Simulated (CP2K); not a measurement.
# CBr2F2 (dibromodifluoromethane), step by step

Aim: a series of 8 runs (PBE/6-31G*) of CBr2F2. The setting varied is the cutoff. 

The results are computed with CP2K 2026.2.

6 further runs of the same task are left out: 6 set aside as unsound or not needed.

### Step 1. The system as given

CBr2F2 has 5 atoms, charge 0, and is taken as a singlet. SMILES: `FC(F)(Br)Br`. The shape is that of a PBE0-D4/def2-TZVP optimisation.

Bond lengths: F1–C2 1.324 Å, C2–F3 1.324 Å, C2–Br4 1.933 Å, C2–Br5 1.933 Å. Angles: F1–C2–F3 108.1°, F1–C2–Br4 109.2°, F1–C2–Br5 109.2°, F3–C2–Br4 109.2°, F3–C2–Br5 109.2°, Br4–C2–Br5 111.7°.

### Step 2. Energy and gradient at PBE/6-31G(d) (spherical functions) (run 1)

Contents of calc.inp:

```
&GLOBAL
   PROJECT_NAME calc
   RUN_TYPE ENERGY_FORCE
   PRINT_LEVEL MEDIUM
&END

&FORCE_EVAL
   METHOD Quickstep
   &DFT
      BASIS_SET_FILE_NAME ./6_31gs.basis
      POTENTIAL_FILE_NAME POTENTIAL
      CHARGE 0
      MULTIPLICITY 1
      &QS
         METHOD GAPW
         EPS_DEFAULT 1.0E-10
      &END
      &MGRID
         CUTOFF 200
         REL_CUTOFF 50
         NGRIDS 4
      &END
      &POISSON
         PERIODIC NONE
         POISSON_SOLVER MULTIPOLE
      &END
      &SCF
         SCF_GUESS ATOMIC
         EPS_SCF 1.0E-06
         MAX_SCF 100
         ADDED_MOS 3
         &DIAGONALIZATION
            ALGORITHM STANDARD
         &END
         &MIXING
            METHOD DIRECT_P_MIXING
            ALPHA 0.4
         &END
      &END
      &XC
         &XC_FUNCTIONAL PBE
         &END
      &END
      &PRINT
         &MOMENTS
            PERIODIC F
            REFERENCE COM
            MAX_MOMENT 1
         &END
         &MO ON
            ENERGIES T
            OCCUPATION_NUMBERS T
            NDIGITS 6
            &EACH
               QS_SCF 0
            &END
            ADD_LAST NUMERIC
         &END
         &HIRSHFELD OFF
         &END
      &END
   &END
   &SUBSYS
      &CELL
         ABC [angstrom] 8.9 9.7 9.6
         PERIODIC NONE
      &END
      &COORD
         F     -0.970400    -0.113400     0.986300
         C      0.004800    -0.087600     0.090900
         F      0.914800    -0.981400     0.446600
         Br    -0.709300    -0.561200    -1.642100
         Br     0.810000     1.669900     0.077000
      &END
      &TOPOLOGY
         &CENTER_COORDINATES
         &END
      &END
      &KIND F
         BASIS_SET 6-31Gs
         POTENTIAL ALL
      &END
      &KIND C
         BASIS_SET 6-31Gs
         POTENTIAL ALL
      &END
      &KIND Br
         BASIS_SET 6-31Gs
         POTENTIAL ALL
      &END
   &END
   &PRINT
      &FORCES ON
      &END
   &END
&END
```

The run is started by

```bash
$ OMP_NUM_THREADS=2 cp2k.psmp calc.inp > calc.out
```

Log:

```text
CP2K| version string:                                       CP2K version 2026.2
[...]
 GLOBAL| Method name                                                        CP2K
[...]
 GLOBAL| Run type                                                   ENERGY_FORCE
[...]
 DFT| Spin restricted Kohn-Sham (RKS) calculation                            RKS
 DFT| Multiplicity                                                             1
[...]
 DFT| Charge                                                                   0
[...]
 FUNCTIONAL| PBE:
 QS| Method:                                                                GAPW
[...]
 QS| Density cutoff [a.u.]:                                                100.0
[...]
 QS| Relative density cutoff [a.u.]:                                        25.0
[...]
                             - Atoms:                                          5
[...]
                             - Spherical basis functions:                    106
[...]
 Number of electrons:                                                         94
[...]
     1 P_Mix/Diag. 0.40E+00    0.9     0.48910812     -5385.1863977019 -5.39E+03
[...]
    13 DIIS/Diag.  0.43E-06    0.9     0.00000032     -5384.4652761066 -1.00E-11
  *** SCF run converged in    13 steps ***
[...]
  Overlap energy of the core charge distribution:               0.00000028987131
  Self energy of the core charge distribution:              -1620.50400568065083
  Core Hamiltonian energy:                                  -4166.20993404047294
  Hartree energy:                                             151.05107226037222
  Exchange-correlation energy:                                -29.65728811814529
[...]
                     Mulliken Population Analysis
 #  Atom  Element  Kind  Atomic population                           Net charge
       1     F        1          9.196521                             -0.196521
       2     C        2          5.573866                              0.426134
       3     F        1          9.196711                             -0.196711
       4     Br       3         35.016792                             -0.016792
       5     Br       3         35.016111                             -0.016111
 # Total charge                             94.000000                  0.000000
[...]
  Dipole moment [Debye]
    X= -0.3043359E-03 Y=  0.2033373E-02 Z=  0.9698526E-02  Total=      0.0099141
  Decoupling Energy:                                               0.0000855868
 ENERGY| Total FORCE_EVAL ( QS ) energy [hartree]          -5384.465276106545389
 FORCES| Atomic forces [hartree/bohr]
 FORCES|   Atom     x               y               z               |f|
 FORCES|      1 -1.41842233E-02  1.26744272E-03  1.07938141E-02   1.78691081E-02
 FORCES|      2  1.24707633E-04  1.93991494E-03 -2.45883961E-03   3.13444001E-03
 FORCES|      3  1.34836621E-02 -1.14398047E-02  2.94003095E-03   1.79254584E-02
 FORCES|      4 -3.75923532E-03 -3.25560757E-03 -1.17773546E-02   1.27842447E-02
 FORCES|      5  5.72588907E-03  1.17903888E-02  7.42919384E-04   1.31282521E-02
 FORCES| Sum     1.39080019E-03  3.02334164E-04  2.40570164E-04
 FORCES| Total atomic force                                       1.44346982E-03
[...]
```

It took 14 s on 2 threads of Intel Xeon Platinum 8488C (Sapphire Rapids), shared host; peak memory 0.41 GiB.

### Step 3. The distorted shape: energy and gradient at PBE/6-31G(d) (spherical functions) (run 2)

Contents of run.inp:

```
&GLOBAL
  PROJECT run
  RUN_TYPE ENERGY_FORCE
  PRINT_LEVEL MEDIUM
&END
&FORCE_EVAL
  METHOD QUICKSTEP
  &DFT
    BASIS_SET_FILE_NAME ./6_31gs.basis
    POTENTIAL_FILE_NAME POTENTIAL
    CHARGE 0
    MULTIPLICITY 1
    &QS
      METHOD GAPW
      EPS_DEFAULT 1.0E-10
    &END
    &MGRID
      CUTOFF 200
      REL_CUTOFF 50
      NGRIDS 4
    &END
    &POISSON
      PERIODIC NONE
      POISSON_SOLVER MULTIPOLE
    &END
    &SCF
      SCF_GUESS ATOMIC
      EPS_SCF 1.0E-06
      MAX_SCF 100
      ADDED_MOS 3
      &DIAGONALIZATION
        ALGORITHM STANDARD
      &END
      &MIXING
        METHOD DIRECT_P_MIXING
        ALPHA 0.4
      &END
    &END
    &XC
      &XC_FUNCTIONAL PBE
      &END
    &END
    &PRINT
      &MOMENTS
        PERIODIC F
        REFERENCE COM
        MAX_MOMENT 1
      &END
      &MO ON
        ENERGIES T
        OCCUPATION_NUMBERS T
        NDIGITS 6
        &EACH
          QS_SCF 0
        &END
        ADD_LAST NUMERIC
      &END
      &HIRSHFELD OFF
      &END
    &END
  &END
  &SUBSYS
    &CELL
      ABC [angstrom] 8.9 9.7 10
      PERIODIC NONE
    &END
    &COORD
      F     -0.827588    -0.018685     1.332881
      C      0.147612     0.007115     0.437481
      F      1.057612    -0.886685     0.793181
      Br    -0.709300    -0.561200    -1.642100
      Br     0.952812     1.764615     0.423581
    &END
    &TOPOLOGY
      &CENTER_COORDINATES
      &END
    &END
    &KIND F
      BASIS_SET 6-31Gs
      POTENTIAL ALL
    &END
    &KIND C
      BASIS_SET 6-31Gs
      POTENTIAL ALL
    &END
    &KIND Br
      BASIS_SET 6-31Gs
      POTENTIAL ALL
    &END
  &END
  &PRINT
    &FORCES ON
    &END
  &END
&END
```

The run is started by

```bash
$ OMP_NUM_THREADS=2 cp2k.psmp run.inp > run.out
```

Log, shortened:

```text
CP2K| version string:                                       CP2K version 2026.2
[...]
 GLOBAL| Method name                                                        CP2K
[...]
 GLOBAL| Run type                                                   ENERGY_FORCE
[...]
 DFT| Spin restricted Kohn-Sham (RKS) calculation                            RKS
 DFT| Multiplicity                                                             1
[...]
 DFT| Charge                                                                   0
[...]
 FUNCTIONAL| PBE:
 QS| Method:                                                                GAPW
[...]
 QS| Density cutoff [a.u.]:                                                100.0
[...]
 QS| Relative density cutoff [a.u.]:                                        25.0
[...]
                             - Atoms:                                          5
[...]
                             - Spherical basis functions:                    106
[...]
 Number of electrons:                                                         94
[...]
     1 P_Mix/Diag. 0.40E+00    0.6     0.47258684     -5384.9863373399 -5.38E+03
[...]
    14 DIIS/Diag.  0.42E-06    0.7     0.00000091     -5384.4475264089  9.09E-13
  *** SCF run converged in    14 steps ***
[...]
  Overlap energy of the core charge distribution:               0.00000017108937
  Self energy of the core charge distribution:              -1620.50400568065083
  Core Hamiltonian energy:                                  -4166.46599557559421
  Hartree energy:                                             151.28973830678819
  Exchange-correlation energy:                                -29.56248328808786
[...]
                     Mulliken Population Analysis
 #  Atom  Element  Kind  Atomic population                           Net charge
       1     F        1          9.168983                             -0.168983
       2     C        2          5.567769                              0.432231
       3     F        1          9.169160                             -0.169160
       4     Br       3         35.126799                             -0.126799
       5     Br       3         34.967289                              0.032711
[...]
 ENERGY| Total FORCE_EVAL ( QS ) energy [hartree]          -5384.447526408910562
[...]
```

It took 12 s on 2 threads of Intel Xeon Platinum 8488C (Sapphire Rapids), shared host; peak memory 0.43 GiB.

Runs 3 to 7 aren't shown in full; the table further down has their settings and results.

### Step 4. The distorted shape: energy and gradient at PBE/6-31G(d) (spherical functions) (run 8)

Contents of job.inp:

```
&FORCE_EVAL
 METHOD QS
 &DFT
  BASIS_SET_FILE_NAME ./6_31gs.basis
  POTENTIAL_FILE_NAME POTENTIAL
  CHARGE 0
  MULTIPLICITY 1
  &QS
   METHOD GAPW
   EPS_DEFAULT 1.0E-10
  &END
  &MGRID
   CUTOFF 550
   REL_CUTOFF 50
   NGRIDS 4
  &END
  &POISSON
   PERIODIC NONE
   POISSON_SOLVER MULTIPOLE
  &END
  &SCF
   SCF_GUESS ATOMIC
   EPS_SCF 1.0E-06
   MAX_SCF 100
   ADDED_MOS 3
   &DIAGONALIZATION
    ALGORITHM STANDARD
   &END
   &MIXING
    METHOD DIRECT_P_MIXING
    ALPHA 0.4
   &END
  &END
  &XC
   &XC_FUNCTIONAL PBE
   &END
  &END
  &PRINT
   &MOMENTS
    PERIODIC F
    REFERENCE COM
    MAX_MOMENT 1
   &END
   &MO ON
    ENERGIES T
    OCCUPATION_NUMBERS T
    NDIGITS 6
    &EACH
     QS_SCF 0
    &END
    ADD_LAST NUMERIC
   &END
   &HIRSHFELD OFF
   &END
  &END
 &END
 &SUBSYS
  &CELL
   ABC [angstrom] 8.9 9.7 10
   PERIODIC NONE
  &END
  &COORD
   F     -0.827588    -0.018685     1.332881
   C      0.147612     0.007115     0.437481
   F      1.057612    -0.886685     0.793181
   Br    -0.709300    -0.561200    -1.642100
   Br     0.952812     1.764615     0.423581
  &END
  &TOPOLOGY
   &CENTER_COORDINATES
   &END
  &END
  &KIND F
   BASIS_SET 6-31Gs
   POTENTIAL ALL
  &END
  &KIND C
   BASIS_SET 6-31Gs
   POTENTIAL ALL
  &END
  &KIND Br
   BASIS_SET 6-31Gs
   POTENTIAL ALL
  &END
 &END
 &PRINT
  &FORCES ON
  &END
 &END
&END

&GLOBAL
 PROJECT job
 RUN_TYPE ENERGY_FORCE
 PRINT_LEVEL MEDIUM
&END
```

The run is started by

```bash
$ OMP_NUM_THREADS=2 cp2k.psmp -i job.inp > job.out 2>&1
```

Log, shortened:

```text
CP2K| version string:                                       CP2K version 2026.2
[...]
 GLOBAL| Method name                                                        CP2K
[...]
 GLOBAL| Run type                                                   ENERGY_FORCE
[...]
 DFT| Spin restricted Kohn-Sham (RKS) calculation                            RKS
 DFT| Multiplicity                                                             1
[...]
 DFT| Charge                                                                   0
[...]
 FUNCTIONAL| PBE:
 QS| Method:                                                                GAPW
[...]
 QS| Density cutoff [a.u.]:                                                275.0
[...]
 QS| Relative density cutoff [a.u.]:                                        25.0
[...]
                             - Atoms:                                          5
[...]
                             - Spherical basis functions:                    106
[...]
 Number of electrons:                                                         94
[...]
     1 P_Mix/Diag. 0.40E+00    3.1     0.47258557     -5384.9862764146 -5.38E+03
[...]
    14 DIIS/Diag.  0.42E-06    3.5     0.00000091     -5384.4474654971 -1.27E-11
  *** SCF run converged in    14 steps ***
[...]
  Overlap energy of the core charge distribution:               0.00000017108937
  Self energy of the core charge distribution:              -1620.50400568065083
  Core Hamiltonian energy:                                  -4166.46583527462644
  Hartree energy:                                             151.28953338647040
  Exchange-correlation energy:                                -29.56252027255067
[...]
                     Mulliken Population Analysis
 #  Atom  Element  Kind  Atomic population                           Net charge
       1     F        1          9.168987                             -0.168987
       2     C        2          5.567840                              0.432160
       3     F        1          9.169167                             -0.169167
       4     Br       3         35.126785                             -0.126785
       5     Br       3         34.967221                              0.032779
[...]
 ENERGY| Total FORCE_EVAL ( QS ) energy [hartree]          -5384.447465497040866
[...]
```

Wall time 53 s (2 threads of Intel Xeon Platinum 8488C (Sapphire Rapids), shared host); peak memory 1.2 GiB.

### Step 5. All runs side by side

```csv
run,cutoff,cell,partner,energy (Eh),dipole moment (D),HOMO energy (eV),LUMO energy (eV),wall time
1,200,"(8.9, 9.7, 9.6)",base,-5384.465276,0.01,-7.06,-2.50,14 s
2,200,"(8.9, 9.7, 10)",C2–Br4 2.32 Å,-5384.447526,1.53,-6.94,-4.17,12 s
3,280,"(8.9, 9.7, 9.6)",base,-5384.465063,0.01,-7.06,-2.50,15 s
4,280,"(8.9, 9.7, 10)",C2–Br4 2.32 Å,-5384.447464,1.53,-6.94,-4.17,20 s
5,400,"(8.9, 9.7, 9.6)",base,-5384.465066,0.01,-7.06,-2.50,32 s
6,400,"(8.9, 9.7, 10)",C2–Br4 2.32 Å,-5384.447465,1.53,-6.94,-4.17,34 s
7,550,"(8.9, 9.7, 9.6)",base,-5384.465066,0.01,-7.06,-2.50,53 s
8,550,"(8.9, 9.7, 10)",C2–Br4 2.32 Å,-5384.447465,1.53,-6.94,-4.17,53 s
```

Convergence of the total energy of singlet CBr2F2 with the cutoff, against the last point:

| cutoff | from the last (mEh) | wall time |
| --- | --- | --- |
| 200 Ry | -0.210 | 14 s |
| 280 Ry | +0.003 | 15 s |
| 400 Ry | +0.000 | 32 s |
| 550 Ry | +0.000 | 53 s |

Convergence of the HOMO energy of singlet CBr2F2 with the cutoff, against the last point:

| cutoff | from the last (eV) | wall time |
| --- | --- | --- |
| 200 Ry | -0.0013 | 14 s |
| 280 Ry | -0.0000 | 15 s |
| 400 Ry | +0.0000 | 32 s |
| 550 Ry | +0.0000 | 53 s |

### Step 6. Outcome

```
                                                                              quantity           value
                                                  distorted shape, run 8: total energy  -5384.44747 Eh
                                                 distorted shape, run 8: dipole moment          1.53 D
                                                   distorted shape, run 8: HOMO energy        -6.94 eV
                                                   distorted shape, run 8: LUMO energy        -4.17 eV
                                                 distorted shape, run 8: HOMO–LUMO gap         2.77 eV
                                      distorted shape, run 8: largest force on an atom      2.210 eV/Å
energy change with the C2–Br4 bond stretched from 1.933 to 2.320 Å (run 1, cutoff 200)        0.483 eV
energy change with the C2–Br4 bond stretched from 1.933 to 2.320 Å (run 3, cutoff 280)        0.479 eV
energy change with the C2–Br4 bond stretched from 1.933 to 2.320 Å (run 5, cutoff 400)        0.479 eV
energy change with the C2–Br4 bond stretched from 1.933 to 2.320 Å (run 7, cutoff 550)        0.479 eV
```

For the total energy of singlet CBr2F2 to stay within 0.1 mEh of the last point, 280 Ry is the first point of the series from which all later ones do (15 s against 53 s). For the HOMO energy of singlet CBr2F2 to stay within 0.001 eV of the last point, 280 Ry is the first point of the series from which all later ones do (15 s against 53 s). All runs together took 3.9 min, the longest 53 s.
